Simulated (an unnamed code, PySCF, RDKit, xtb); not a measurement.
# C3H2LiN: from the formula to a structure

Task: start from the formula C3H2LiN, draw up candidate structures, narrow them down in stages, and characterise the one that lies lowest at 400 K.

The funnel: GFN2-xTB relaxations, single points with a density functional, relaxations at PBE-D3(BJ)/def2-SVP, harmonic vibrations, and a last energy at a higher level. All values are calculated.

4 further runs of the same task are left out: 4 set aside as unsound or not needed.

### Step 1. Possible bonding patterns

All bonding patterns within simple valence rules are listed by program: one Lewis structure each, at most two rings and one unusual centre or charged pair. O–O, O–halogen and N–halogen bonds and N–N–N chains are not drawn. That gives 27 candidates.

c007 [Li]/[CH]=N\C#C; c029 [Li][C]1=C2CN12; c066 [Li][C@]12C=C1N2; c156 [Li][N]=C=C=C; c179 [Li]/[N]=C/C#C; c211 [Li][C]1=CC=N1; c254 [Li][C](=C)C#N; c273 [Li][C]#CN=C; c285 [Li][C@@H]1C2=CN21; c303 [Li][C@]12CC1=N2; c304 [Li][CH]=C=C=N; c320 [Li][N]1C2=C[C@@H]21; c358 [Li]/[N]=C\C#C; c378 [Li][C]1=CN=C1; c383 [Li]/[CH]=C1C=N\1; c386 [Li][C@@H]1C2=N[C@@H]21; c406 [Li][N]=c1cc1; c477 [Li][c]1cc1=N; c503 [Li]/[CH]=C/C#N; c569 [Li]/[CH]=C\C#N; c594 [Li][C]1=NC1=C; c635 [Li][C]#CC=N; c679 [Li]/[CH]=N/C#C; c734 [Li]/[CH]=C1C=N/1; c936 [Li][C@H]1C2=N[C@@H]21; c939 [Li][C](=N)C#C; c943 [Li][C]1=C2N[C@H]12.

Candidates are built by distance geometry, with a force field where one applies, in up to four conformers (letters a to d). 6 starts with atoms placed at random are added, to find patterns that the rules miss.

### Step 2. Cheap relaxation of all starts

All 33 starts are relaxed the same way. One of them, c304a (enumerated, embedded by distance geometry and UFF), in full:

The input, start.xyz:

```xyz
7
c304a
C     -0.800084    -2.432833    -2.440750
C     -1.303446    -2.515456    -1.244335
C     -1.821199    -2.589394    -0.049014
Li    -1.580654    -1.096334    -3.769866
N     -2.264110    -2.655851     1.121332
H      0.047617    -3.070108    -2.731863
H     -3.242199    -2.528825     1.306742
```

Started as:

```
$ xtb start.xyz --gfn 2 --opt
```

Log, cut to the lines that bear on the results:

```text
* xtb version 6.7.1
[...]
          :  # basis functions                  22          :
[...]
          :  # electrons                        20          :
[...]
          :  Hamiltonian                  GFN2-xTB          :
[...]
          :  net charge                          0          :
          :  unpaired electrons                  0          :
[...]
   *** convergence criteria satisfied after 16 iterations ***
[...]
   *** GEOMETRY OPTIMIZATION CONVERGED AFTER 28 ITERATIONS ***
[...]
   *** convergence criteria satisfied after 3 iterations ***
[...]
         ::                     SUMMARY                     ::
         :::::::::::::::::::::::::::::::::::::::::::::::::::::
         :: total energy             -10.485959342109 Eh    ::
         :: gradient norm              0.000090885596 Eh/a0 ::
         :: HOMO-LUMO gap              1.642784500023 eV    ::
         ::.................................................::
         :: SCC energy               -10.704927926548 Eh    ::
         :: -> isotropic ES            0.035160176649 Eh    ::
         :: -> anisotropic ES          0.008013389967 Eh    ::
         :: -> anisotropic XC          0.010331251861 Eh    ::
         :: -> dispersion             -0.003101502400 Eh    ::
         :: repulsion energy           0.218968584439 Eh    ::
         :: add. restraining           0.000000000000 Eh    ::
         :: total charge               0.000000000000 e     ::
         :::::::::::::::::::::::::::::::::::::::::::::::::::::
[...]
        10        2.0000           -0.2997768              -8.1573 (HOMO)
        11                         -0.2394056              -6.5146 (LUMO)
[...]
     #   Z          covCN         q      C6AA      α(0)
     1   6          2.672    -0.220    33.837     9.518
     2   6          2.578    -0.106    30.706     9.060
     3   6          1.892     0.055    29.719     8.805
     4   3          1.382     0.410    36.072    18.168
     5   7          1.771    -0.302    28.627     7.923
     6   1          0.924     0.039     2.468     2.457
     7   1          0.860     0.124     1.596     1.979
[...]
     #   Z sym  total        # sym  WBO       # sym  WBO       # sym  WBO
 ---------------------------------------------------------------------------
     1   6      3.733 --     2      1.805     6      0.918     4      0.731
                             5      0.189
     2   6      3.961 --     3      1.856     1      1.805     4      0.132
                             5      0.123
     3   6      3.926 --     5      1.876     2      1.856
     4   3      0.986 --     1      0.731     2      0.132
     5   7      3.149 --     3      1.876     7      0.929     1      0.189
                             2      0.123
     6   1      0.999 --     1      0.918
     7   1      0.985 --     5      0.929
 ---------------------------------------------------------------------------
[...]
molecular dipole:
                 x           y           z       tot (Debye)
 q only:       -0.451       1.164      -1.729
   full:       -1.161       1.741      -1.761       6.950
molecular quadrupole (traceless):
[...]
          | TOTAL ENERGY              -10.485959342109 Eh   |
          | GRADIENT NORM               0.000090885596 Eh/α |
          | HOMO-LUMO GAP               1.642784500023 eV   |
           -------------------------------------------------
[...]
```

### Step 3. Distinct minima at GFN2-xTB

33 of the 33 relaxations converged; 4 ended on a minimum already found. 29 distinct structures remain, the lowest 22 here:

| label | start | SMILES after | spin | energy (kcal/mol) | note |
| --- | --- | --- | --- | --- | --- |
| c156a | drawn | [Li][N]=C=C=C | singlet | 0.0 |  |
| c121 | random and drawn | [CH2][C]1[Li][C]1[N] ‡ | singlet | 0.6 |  |
| c569a | drawn | [CH]1[CH][C]2[N][Li]12 ‡ | singlet | 2.2 | bonds changed |
| c503a | drawn | [Li]/[CH]=C/C#N | singlet | 10.7 |  |
| c358a | drawn | [Li]/[N]=C\C#C | singlet | 12.5 |  |
| c273a | drawn | [Li][C]#CN=C | singlet | 12.7 |  |
| c635a | drawn | [Li][C]#CC=N | singlet | 15.0 |  |
| c594a | drawn | [CH2][C]1[C]2[Li][N]12 ‡ | singlet | 15.2 | bonds changed |
| c406a | drawn | [Li][N]=c1cc1 | singlet | 20.7 |  |
| c679a | drawn | [CH][C][N]1[Li][CH]1 ‡ | singlet | 21.4 | bonds changed |
| c380 | random | [CH][C]1[LiH]2[C][N]21 ‡ | singlet | 22.5 |  |
| c007a | drawn | [Li]1[CH][C][N][CH]1 ‡ | singlet | 23.2 | bonds changed |
| c936a | drawn | [Li]1[C]23[CH]4[CH]2[N]143 ‡ | singlet | 24.8 | bonds changed |
| c070 | random | [C]1[N][Li]12[CH][CH]2 ‡ | singlet | 25.9 |  |
| c477a | drawn | [Li][c]1cc1=N | singlet | 28.0 |  |
| c304a | drawn | [NH][C][C]1[Li][CH]1 ‡ | singlet | 30.6 | bonds changed |
| c939a | drawn | [CH][C]1[Li][C]1[NH] ‡ | singlet | 33.3 | bonds changed |
| c211a | drawn | [Li]1[C]2[CH][CH][N]12 ‡ | singlet | 37.9 | bonds changed |
| c734a | drawn | [CH]1[Li]2[N]3[CH][C]123 ‡ | singlet | 38.1 | bonds changed |
| c303a | drawn | [CH2]1[C]23[Li]4[N]2[C]143 ‡ | singlet | 39.2 | bonds changed |
| c029a | drawn | [CH2]1[C]23[Li]4[C]2[N]143 ‡ | singlet | 44.7 | bonds changed |
| c492 | random | [C][C][CH]1[Li][NH]1 ‡ | singlet | 45.5 |  |

‡ marks the bonded skeleton alone, with all bonds drawn single: no Lewis structure was assigned that passes a check against the bond lengths.

### Step 4. Screening with a density functional

A choice of the minima (the low ones first, few conformers of a pattern, up to a cap) and the lowest that fell apart get a single point at r2SCAN-D4/def2-SVP on the tight-binding geometry, and one at HF/STO-3G for comparison. The lowest singlets are also tried as triplets at the same geometry (label ending in t). The first, c156a:

The input, input.yaml:

```yaml
crystal:
  periodic: [false, false, false]
  atoms:
    - {symbol: C, position_ang: [-1.380759, -1.606245, -1.101315]}
    - {symbol: C, position_ang: [-1.253087, -2.894474, -1.202096]}
    - {symbol: C, position_ang: [-1.841011, -4.069457, -1.119708]}
    - {symbol: Li, position_ang: [-1.063417, 1.269746, -1.044120]}
    - {symbol: "N", position_ang: [-1.168075, -0.421479, -1.089417]}
    - {symbol: H, position_ang: [-1.287931, -4.980847, -1.302798]}
    - {symbol: H, position_ang: [-2.893067, -4.210399, -0.869501]}
basis:
  gaussian: {orbitals: def2-SVP}
hamiltonian: {xc: r2scan, dispersion: d4}
scf: {lower_state_search: "off"}
```

Started as:

```
$ dft run input.yaml --threads 1 --pin off --max-ram 2610MiB --events-out events.jsonl --progress --plain --runs-dir runs
```

Log, cut to the lines that bear on the results:

```text
Warning: RAYON_NUM_THREADS=1 ignored (pool sized by the plan → 1); use --threads N
Functional definition: r2SCAN
  name "r2SCAN"
[...]
898 factors; their error is unknown
[...]
mean field -4829.77638897 eV, -177.4910085545 hartree, gradient 3.3e-6 eV, S^2 0.000000; 0 other end points of the search recorded, 0 dependent functions left out
reference -4829.77640412 eV, -177.4910091112 hartree; 15, 15 occupied and 60, 60 virtual orbitals, 898 factors
Total energy: -4829.80576037 eV, -177.4920879338 hartree
Checks for a lower state left out: stability, starts, cluster_reference, orbital_swaps, neighbouring_geometries, increment
```

Run time: 3 s. Hardware: 1 thread of Arm Neoverse N1, shared host.

Relative energies in kcal/mol, each column from its lowest structure that stays in one piece:

| label | SMILES | spin | GFN2-xTB | HF/STO-3G | r2SCAN-D4/def2-SVP |
| --- | --- | --- | --- | --- | --- |
| c121 | [CH2][C]1[Li][C]1[N] ‡ | singlet | 0.6 | 12.1 | 0.0 |
| c569a | [CH]1[CH][C]2[N][Li]12 ‡ | singlet | 2.2 | 0.0 | 1.2 |
| c156a | [Li][N]=C=C=C | singlet | 0.0 | 36.0 | 6.5 |
| c503a | [Li]/[CH]=C/C#N | singlet | 10.7 | 15.4 | 10.6 |
| c635a | [Li][C]#CC=N | singlet | 15.0 | 37.8 | 22.0 |
| c358a | [Li]/[N]=C\C#C | singlet | 12.5 | 31.3 | 26.2 |
| c594a | [CH2][C]1[C]2[Li][N]12 ‡ | singlet | 15.2 | 30.7 | 27.1 |
| c273a | [Li][C]#CN=C | singlet | 12.7 | 44.9 | 29.7 |
| c406a | [Li][N]=c1cc1 | singlet | 20.7 | 49.1 | 33.2 |
| c156at | [Li][N]=C=C=C | triplet | – | – | 39.3 |
| c679a | [CH][C][N]1[Li][CH]1 ‡ | singlet | 21.4 | 34.9 | 39.7 |
| c007a | [Li]1[CH][C][N][CH]1 ‡ | singlet | 23.2 | 55.4 | 42.1 |
| c936a | [Li]1[C]23[CH]4[CH]2[N]143 ‡ | singlet | 24.8 | 80.0 | 66.9 |
| c121t | [CH2][C]1[Li][C]1[N] ‡ | triplet | – | – | 73.2 |
| c569at | [CH]1[CH][C]2[N][Li]12 ‡ | triplet | – | – | 73.7 |
| c380 | [CH][C]1[LiH]2[C][N]21 ‡ | singlet | 22.5 | 78.6 | 96.2 |

‡ marks the bonded skeleton alone, with all bonds drawn single: no Lewis structure was assigned that passes a check against the bond lengths.

### Step 5. Refinement at PBE-D3(BJ)/def2-SVP

4 candidates are relaxed at PBE-D3(BJ)/def2-SVP (chosen among the lowest in one piece). The first, c121:

The input, input.yaml:

```yaml
crystal:
  periodic: [false, false, false]
  atoms:
    - symbol: C
      position_ang: [-0.101717, -0.432621, 1.369823]
    - symbol: C
      position_ang: [-0.117602, 0.386467, 0.238945]
    - symbol: C
      position_ang: [-0.156994, -0.117928, -0.994181]
    - symbol: Li
      position_ang: [-0.069430, 1.706993, 1.672182]
    - symbol: "N"
      position_ang: [-0.080259, -0.871792, 2.444770]
    - symbol: H
      position_ang: [-0.178352, -1.188140, -1.191965]
    - symbol: H
      position_ang: [-0.169317, 0.516431, -1.866404]
basis:
  gaussian:
    orbitals: def2-SVP
hamiltonian:
  xc: {name: PBE}
  dispersion: d3bj
scf:
  lower_state_search: off
relax:
  f_tol: 0.003
```

Started as:

```
$ dft run input.yaml --threads 1 --pin off --max-ram 2610MiB --events-out events.jsonl --progress --plain --runs-dir runs
```

Log, cut to the lines that bear on the results:

```text
Warning: RAYON_NUM_THREADS=1 ignored (pool sized by the plan → 1); use --threads N
[...]
Functional definition: PBE
  name "PBE"
[...]
898 factors; their error is unknown
[...]
mean field -4826.60250212 eV, -177.3743703643 hartree, gradient 2.7e-7 eV, S^2 0.000000; 0 other end points of the search recorded, 0 dependent functions left out
[...]
reference -4826.60257660 eV, -177.3743731012 hartree; 15, 15 occupied and 60, 60 virtual orbitals, 898 factors
relax step   1: F+E_penalty+E_count = -4826.74188157 eV  Δ(F+E_penalty+E_count) = +0.000e0 eV  max|allowed force component| = 3.289e0 eV/Å  Δτ_max = 0.0000 Å  (20 SCF iters, accepted)
[...]
relax step   4: F+E_penalty+E_count = -4826.93987581 eV  Δ(F+E_penalty+E_count) = -4.851e-2 eV  max|allowed force component| = 2.202e0 eV/Å  Δτ_max = 0.1953 Å  (28 SCF iters, accepted)
[...]
relax step  12: F+E_penalty+E_count = -4827.02668993 eV  Δ(F+E_penalty+E_count) = -3.113e-6 eV  max|allowed force component| = 1.079e-3 eV/Å  Δτ_max = 0.0013 Å  (14 SCF iters, accepted)
Total energy: -4827.02676542 eV, -177.3899617530 hartree
Atom 0 at    -0.101852    -0.437128     1.389728 Å, force     0.000001     0.000498     0.001079 eV/Å
Atom 1 at    -0.122392     0.274472     0.186124 Å, force    -0.000212    -0.000171    -0.000579 eV/Å
Atom 2 at    -0.159925    -0.151412    -1.092541 Å, force    -0.000004     0.000080    -0.000355 eV/Å
Atom 3 at    -0.064313     1.444311     1.908865 Å, force     0.000050     0.000039     0.000135 eV/Å
Atom 4 at    -0.072681    -0.485396     2.592251 Å, force     0.000063    -0.000422    -0.000145 eV/Å
Atom 5 at    -0.181324    -1.218786    -1.385512 Å, force     0.000030     0.000118    -0.000030 eV/Å
Atom 6 at    -0.171183     0.573349    -1.925744 Å, force     0.000073    -0.000142    -0.000105 eV/Å
Dipole moment:     0.012144     0.821549     0.056543 e Å
Checks for a lower state left out: stability, starts, cluster_reference, orbital_swaps, neighbouring_geometries, increment
```

Wall time 30 s (1 thread of Arm Neoverse N1, shared host).

Energy change by step (eV): 0.0000, -0.1143, -0.1495, -0.1980, -0.2476, -0.2508, -0.2833, -0.2846, -0.2848, -0.2848, -0.2848, -0.2848.

After the run. Bond lengths: C1–C2 1.398 Å, C2–C3 1.348 Å, C1–Li4 1.952 Å, C2–Li4 2.083 Å, C1–N5 1.204 Å, Li4–N5 2.047 Å, C3–H6 1.107 Å, C3–H7 1.104 Å. Some angles: C1–C2–C3 131.0°, C1–C2–Li4 64.8°, C3–C2–Li4 164.2°, C2–C1–Li4 74.9°, C2–C1–N5 151.7°, Li4–C1–N5 76.9°, C1–Li4–C2 40.4°, C1–Li4–N5 34.9°, C2–Li4–N5 75.3°, C1–N5–Li4 68.2°.

### Step 6. After refinement

| label | spin | r2SCAN-D4/def2-SVP (kcal/mol) | PBE-D3(BJ)/def2-SVP, relaxed (kcal/mol) | time | note |
| --- | --- | --- | --- | --- | --- |
| c121 | singlet | 0.0 | 0.0 | 30 s | rearranged to [CH2][C]1[Li]2[N][C]21 ‡ |
| c569a | singlet | 1.2 | 4.5 | 30 s |  |
| c156a | singlet | 6.5 | 8.5 | 29 s |  |
| c503a | singlet | 10.6 | 13.6 | 25 s |  |

‡ marks the bonded skeleton alone, with all bonds drawn single: no Lewis structure was assigned that passes a check against the bond lengths.

c121: Bond lengths: C1–C2 1.398 Å, C2–C3 1.348 Å, C1–Li4 1.952 Å, C2–Li4 2.083 Å, C1–N5 1.204 Å, Li4–N5 2.047 Å, C3–H6 1.107 Å, C3–H7 1.104 Å. Some angles: C1–C2–C3 131.0°, C1–C2–Li4 64.8°, C3–C2–Li4 164.2°, C2–C1–Li4 74.9°, C2–C1–N5 151.7°, Li4–C1–N5 76.9°, C1–Li4–C2 40.4°, C1–Li4–N5 34.9°, C2–Li4–N5 75.3°, C1–N5–Li4 68.2°.

c569a: Bond lengths: C1–C2 1.371 Å, C2–C3 1.443 Å, C1–Li4 2.039 Å, C3–Li4 2.186 Å, C3–N5 1.185 Å, C1–H6 1.111 Å, C2–H7 1.108 Å. Angles: C1–C2–C3 109.2°, C2–C1–Li4 96.7°, C2–C3–Li4 88.5°, C2–C3–N5 162.1°, Li4–C3–N5 73.7°, C1–Li4–C3 65.6°, C1–C2–H7 131.3°, C3–C2–H7 119.5°, C2–C1–H6 113.2°, Li4–C1–H6 150.1°.

c156a: Bond lengths: C1–C2 1.339 Å, C2–C3 1.343 Å, C1–N5 1.215 Å, Li4–N5 1.733 Å, C3–H6 1.109 Å, C3–H7 1.113 Å. Angles: C1–C2–C3 140.1°, C2–C1–N5 170.2°, C1–N5–Li4 179.7°, C2–C3–H6 121.7°, C2–C3–H7 123.9°, H6–C3–H7 114.4°.

c503a: Bond lengths: C1–C2 1.369 Å, C2–C3 1.437 Å, C1–Li4 1.959 Å, C3–N5 1.177 Å, C1–H6 1.116 Å, C2–H7 1.110 Å. Angles: C1–C2–C3 124.7°, C2–C1–Li4 125.2°, C2–C3–N5 179.4°, C1–C2–H7 122.2°, C3–C2–H7 113.1°, C2–C1–H6 110.5°, Li4–C1–H6 124.3°.

### Step 7. Harmonic analysis of the finalists

The lowest few in one piece go on as finalists (c503a drops out). Harmonic vibrations at PBE-D3(BJ)/def2-SVP test each finalist and give the zero-point energy and the thermal terms. The first, c121:

The input, input.yaml:

```yaml
crystal:
  periodic: [false, false, false]
  atoms:
    - {symbol: C, position_ang: [-0.101852, -0.437128, 1.389728]}
    - {symbol: C, position_ang: [-0.122392, 0.274472, 0.186124]}
    - {symbol: C, position_ang: [-0.159925, -0.151412, -1.092541]}
    - {symbol: Li, position_ang: [-0.064313, 1.444311, 1.908865]}
    - {symbol: "N", position_ang: [-0.072681, -0.485396, 2.592251]}
    - {symbol: H, position_ang: [-0.181324, -1.218786, -1.385512]}
    - {symbol: H, position_ang: [-0.171183, 0.573349, -1.925744]}
basis:
  gaussian:
    orbitals: def2-SVP
hamiltonian:
  xc: {name: PBE}
  dispersion: d3bj
scf:
  lower_state_search: off
phonons: {}
```

Started as:

```
$ dft run input.yaml --threads 1 --pin off --max-ram 2610MiB --events-out events.jsonl --progress --plain --runs-dir runs
```

Log, cut to the lines that bear on the results:

```text
Warning: RAYON_NUM_THREADS=1 ignored (pool sized by the plan → 1); use --threads N
Functional definition: PBE
  name "PBE"
[...]
898 factors; their error is unknown
[...]
mean field -4826.89240972 eV, -177.3850242720 hartree, gradient 4.3e-6 eV, S^2 0.000000; 0 other end points of the search recorded, 0 dependent functions left out
[...]
reference -4826.89248519 eV, -177.3850270455 hartree; 15, 15 occupied and 60, 60 virtual orbitals, 898 factors
[...]
898 factors; their error is unknown
mean field -4826.89238391 eV, -177.3850233236 hartree, gradient 1.8e-6 eV, S^2 0.000000; 0 other end points of the search recorded, 0 dependent functions left out
[...]
reference -4826.89245938 eV, -177.3850260971 hartree; 15, 15 occupied and 60, 60 virtual orbitals, 898 factors
[...]
898 factors; their error is unknown
[...]
Total energy: -4827.02676452 eV, -177.3899617200 hartree
Atom 0 at    -0.101852    -0.437128     1.389728 Å, force    -0.000010     0.000309     0.000925 eV/Å
Atom 1 at    -0.122392     0.274472     0.186124 Å, force    -0.000199    -0.000077    -0.000325 eV/Å
Atom 2 at    -0.159925    -0.151412    -1.092541 Å, force    -0.000013    -0.000001    -0.000502 eV/Å
Atom 3 at    -0.064313     1.444311     1.908865 Å, force     0.000051     0.000020     0.000253 eV/Å
Atom 4 at    -0.072681    -0.485396     2.592251 Å, force     0.000066    -0.000219    -0.000216 eV/Å
Atom 5 at    -0.181324    -1.218786    -1.385512 Å, force     0.000032     0.000110    -0.000017 eV/Å
Atom 6 at    -0.171183     0.573349    -1.925744 Å, force     0.000073    -0.000142    -0.000117 eV/Å
Dipole moment:     0.012144     0.821548     0.056543 e Å
Vibrations: 202.82 264.91 296.74 422.47 514.74 718.83 729.64 900.96 913.45 1038.48 1391.20 1659.15 2044.35 3020.71 3111.36 cm⁻¹, zero-point energy 1.068113 eV
Checks for a lower state left out: stability, starts, cluster_reference, orbital_swaps, neighbouring_geometries, increment
```

Run time: 82 s. Hardware: 1 thread of Arm Neoverse N1, shared host.

### Step 8. Thermal terms of the finalists

At 400 K and 1 atm, ideal gas, rigid rotor and harmonic oscillator:

| label | SMILES | spin | point group | lowest mode (cm⁻¹) | zero-point (kcal/mol) | G − E (kcal/mol) |
| --- | --- | --- | --- | --- | --- | --- |
| c121 | [CH2][C]1[Li]2[N][C]21 ‡ | singlet | Cs | 203 | 24.6 | 0.1 |
| c569a | [CH]1[CH][C]2[N][Li]12 ‡ | singlet | Cs | 231 | 24.4 | 0.0 |
| c156a | [Li][N]=C=C=C | singlet | Cs | 106 | 24.0 | -1.4 |

‡ marks the bonded skeleton alone, with all bonds drawn single: no Lewis structure was assigned that passes a check against the bond lengths.

### Step 9. Energies at the top level

Single points at CCSD(T)/def2-TZVP on the refined geometries decide the order.

c121, CCSD(T)/def2-TZVP:

The input, input.yaml:

```yaml
crystal:
  periodic: [false, false, false]
  atoms:
    - {symbol: C, position_ang: [-0.101852, -0.437128, 1.389728]}
    - {symbol: C, position_ang: [-0.122392, 0.274472, 0.186124]}
    - {symbol: C, position_ang: [-0.159925, -0.151412, -1.092541]}
    - {symbol: Li, position_ang: [-0.064313, 1.444311, 1.908865]}
    - {symbol: N, position_ang: [-0.072681, -0.485396, 2.592251]}
    - {symbol: H, position_ang: [-0.181324, -1.218786, -1.385512]}
    - {symbol: H, position_ang: [-0.171183, 0.573349, -1.925744]}
basis:
  gaussian: {orbitals: def2-TZVP}
correlation: {method: ccsd_t, frozen_orbitals: {"N": 1, H: 0, Li: 0, C: 1}}
```

Started as:

```
$ dft run input.yaml --threads 1 --pin off --max-ram 2610MiB --events-out events.jsonl --progress --plain --runs-dir runs
```

Log, cut to the lines that bear on the results:

```text
Warning: RAYON_NUM_THREADS=1 ignored (pool sized by the plan → 1); use --threads N
Functional definition: HF
  name "HF"
[...]
1037 factors; integrals over basis functions are off by at most 1.5e-3 eV
[...]
mean field -4807.61306962 eV, -176.6765215913 hartree, gradient 3.1e-6 eV, S^2 0.000000; 0 other end points of the search recorded, 0 dependent functions left out; unrestricted orbitals would lower it
[...]
4 core orbitals not correlated: weight in the atoms' cores, before any rotation towards them, 1.000 or more for the frozen orbitals, at most 0.000 for the correlated occupied ones
reference -4807.61306962 eV, -176.6765215913 hartree; 11, 11 occupied and 135, 135 virtual orbitals, 1037 factors
second order -19.01285425 eV of doubles, -0.00000000 eV of singles
cycle   1  -18.61517719 eV  change    4.0e-1 eV  update   1.2e-1
[...]
cycle  10  -19.37539510 eV  change    2.1e-5 eV  update   1.9e-5
perturbative correction -1.06340143 eV, -0.0390792819 hartree
Total energy: -4828.05186615 eV, -177.4276335099 hartree
```

Wall time 73 s (1 thread of Arm Neoverse N1, shared host); peak memory 1.1 GiB.

(Continued in part 2 of 2.)
